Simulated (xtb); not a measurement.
**CH4B2F2 (SMILES CB(F)BF) at GFN1-xTB**

What is the energy change on altering one bond length of CH4B2F2 at GFN1-xTB? 

Program for the calculation: xtb 6.7.1.

16 further runs of the same task are left out: 16 set aside as unsound or not needed.

### 1 The molecule

The species is CH4B2F2 (9 atoms), meant as a singlet with charge 0. As SMILES, `CB(F)BF`. The shape is that of a GFN2-xTB optimisation. This is one conformer, not always the lowest.

Bond lengths: C1–B2 1.581 Å, B2–F3 1.329 Å, B2–B4 1.714 Å, B4–F5 1.320 Å, C1–H6 1.089 Å, C1–H7 1.087 Å, C1–H8 1.090 Å, B4–H9 1.181 Å. Some angles: C1–B2–F3 116.4°, C1–B2–B4 124.6°, F3–B2–B4 119.1°, B2–B4–F5 119.9°, B2–C1–H6 110.9°, B2–C1–H7 113.4°, B2–C1–H8 110.5°, B2–B4–H9 126.8°, F5–B4–H9 113.3°, H6–C1–H7 108.2°.

### 2 Energy and forces at GFN1-xTB

Contents of input.xyz:

```xyz
9
CH4B2F2
C      0.34710    -1.24545    -0.08733
B      0.36077     0.30544    -0.39258
F      1.24689     0.72299    -1.29079
B     -0.67549     1.45109     0.34895
F     -1.54705     1.05741     1.25902
H     -0.64101    -1.66728    -0.26636
H      1.06828    -1.80747    -0.67544
H      0.55227    -1.42920     0.96684
H     -0.71177     2.61248     0.13770
```

On the command line:

```console
$ xtb --grad --json --gfn 1 -P 1 -- input.xyz > xtb.out 2> xtb.err
```

The program printed (excerpt; [...] marks lines left out):

```text
* xtb version 6.7.1
[...]
          :  # basis functions                  28          :
[...]
          :  # electrons                        28          :
[...]
          :  Hamiltonian                  GFN1-xTB          :
[...]
          :  net charge                          0          :
          :  unpaired electrons                  0          :
[...]
   *** convergence criteria satisfied after 10 iterations ***
[...]
         ::                     SUMMARY                     ::
         :::::::::::::::::::::::::::::::::::::::::::::::::::::
         :: total energy             -17.435772972177 Eh    ::
         :: gradient norm              0.037339710988 Eh/a0 ::
         :: HOMO-LUMO gap              2.933962120109 eV    ::
         ::.................................................::
         :: SCC energy               -17.556730639170 Eh    ::
         :: -> electrostatic           0.035089031376 Eh    ::
         :: repulsion energy           0.122979218154 Eh    ::
         :: dispersion energy         -0.002021551162 Eh    ::
         :: halogen bond corr.         0.000000000000 Eh    ::
         :: add. restraining           0.000000000000 Eh    ::
         :: total charge               0.000000000000 e     ::
         :::::::::::::::::::::::::::::::::::::::::::::::::::::
[...]
        14        2.0000           -0.4306342             -11.7182 (HOMO)
        15                         -0.3228131              -8.7842 (LUMO)
[...]
     #   Z sym  total        # sym  WBO       # sym  WBO       # sym  WBO
 ---------------------------------------------------------------------------
     1   6 C    3.978 --     2 B    1.020     7 H    0.983     6 H    0.960
                             8 H    0.958
     2   5 B    3.109 --     3 F    1.070     1 C    1.020     4 B    0.925
     3   9 F    1.147 --     2 B    1.070
     4   5 B    3.036 --     5 F    1.109     9 H    0.948     2 B    0.925
     5   9 F    1.169 --     4 B    1.109
     6   1 H    1.000 --     1 C    0.960
     7   1 H    1.000 --     1 C    0.983
     8   1 H    1.000 --     1 C    0.958
     9   1 H    1.001 --     4 B    0.948
 ---------------------------------------------------------------------------
[...]
          | TOTAL ENERGY              -17.435772972177 Eh   |
          | GRADIENT NORM               0.037339710988 Eh/α |
          | HOMO-LUMO GAP               2.933962120109 eV   |
           -------------------------------------------------
[...]
```

Standard error:

```text
normal termination of xtb
```

It took 0.03 s on 1 thread of AMD EPYC 9R45 (Zen 5), shared host.

### 3 The distorted shape, same level

Contents of coord:

```
$coord angs
     1.0443530    -0.9305040    -0.8153920  C
     1.0580230     0.6203860    -1.1206420  B
     1.9441430     1.0379360    -2.0188520  F
     0.0217630     1.7660360    -0.3791120  B
    -1.5470500     1.0574100     1.2590200  F
     0.0562430    -1.3523340    -0.9944220  H
     1.7655330    -1.4925240    -1.4035020  H
     1.2495230    -1.1142540     0.2387780  H
    -0.0145170     2.9274260    -0.5903620  H
$end
```

On the command line:

```console
$ xtb coord -c 0 --grad --gfn 1 | tee run.log
```

The program printed (excerpt; [...] marks lines left out):

```text
* xtb version 6.7.1
[...]
          :  # basis functions                  28          :
[...]
          :  # electrons                        28          :
[...]
          :  Hamiltonian                  GFN1-xTB          :
[...]
          :  net charge                          0          :
          :  unpaired electrons                  0          :
[...]
   *** convergence criteria satisfied after 14 iterations ***
[...]
         ::                     SUMMARY                     ::
         :::::::::::::::::::::::::::::::::::::::::::::::::::::
         :: total energy             -17.283749783023 Eh    ::
         :: gradient norm              0.078988976953 Eh/a0 ::
         :: HOMO-LUMO gap              1.192710173921 eV    ::
         ::.................................................::
         :: SCC energy               -17.386380353808 Eh    ::
         :: -> electrostatic           0.081730016778 Eh    ::
         :: repulsion energy           0.104805000984 Eh    ::
         :: dispersion energy         -0.002174430199 Eh    ::
         :: halogen bond corr.         0.000000000000 Eh    ::
         :: add. restraining           0.000000000000 Eh    ::
         :: total charge               0.000000000062 e     ::
         :::::::::::::::::::::::::::::::::::::::::::::::::::::
[...]
        14        2.0000           -0.4299936             -11.7007 (HOMO)
        15                         -0.3861623             -10.5080 (LUMO)
[...]
          | TOTAL ENERGY              -17.283749783023 Eh   |
          | GRADIENT NORM               0.078988976953 Eh/α |
          | HOMO-LUMO GAP               1.192710173921 eV   |
           -------------------------------------------------
[...]
```

Standard error:

```text
normal termination of xtb
```

Run time: 0.03 s. Hardware: 1 thread of AMD EPYC 9R45 (Zen 5), shared host.

### 4 Outcome

Level: GFN1-xTB.

| quantity | value |
| --- | --- |
| first shape: total energy | -17.43577 Eh |
| first shape: dipole moment | 0.86 D |
| first shape: HOMO energy | -11.72 eV |
| first shape: LUMO energy | -8.78 eV |
| first shape: HOMO–LUMO gap | 2.93 eV |
| first shape: dispersion energy | -5.31 kJ/mol |
| first shape: largest force on an atom | 1.244 eV/Å |
| distorted shape: total energy | -17.28375 Eh |
| distorted shape: dipole moment | 4.17 D |
| distorted shape: HOMO energy | -11.70 eV |
| distorted shape: LUMO energy | -10.51 eV |
| distorted shape: HOMO–LUMO gap | 1.19 eV |
| distorted shape: dispersion energy | -5.71 kJ/mol |
| distorted shape: largest force on an atom | 3.201 eV/Å |
| energy change with the B4–F5 bond stretched from 1.320 to 2.376 Å | 4.137 eV |

**Reading.** With the B4–F5 bond stretched from 1.320 to 2.376 Å the energy rises by 4.14 eV (95 kcal/mol). The first shape isn't relaxed at this level, so the change isn't measured from a minimum. The largest force (first shape) is 1.24 eV/Å: the shape isn't a stationary point for this species at this level.
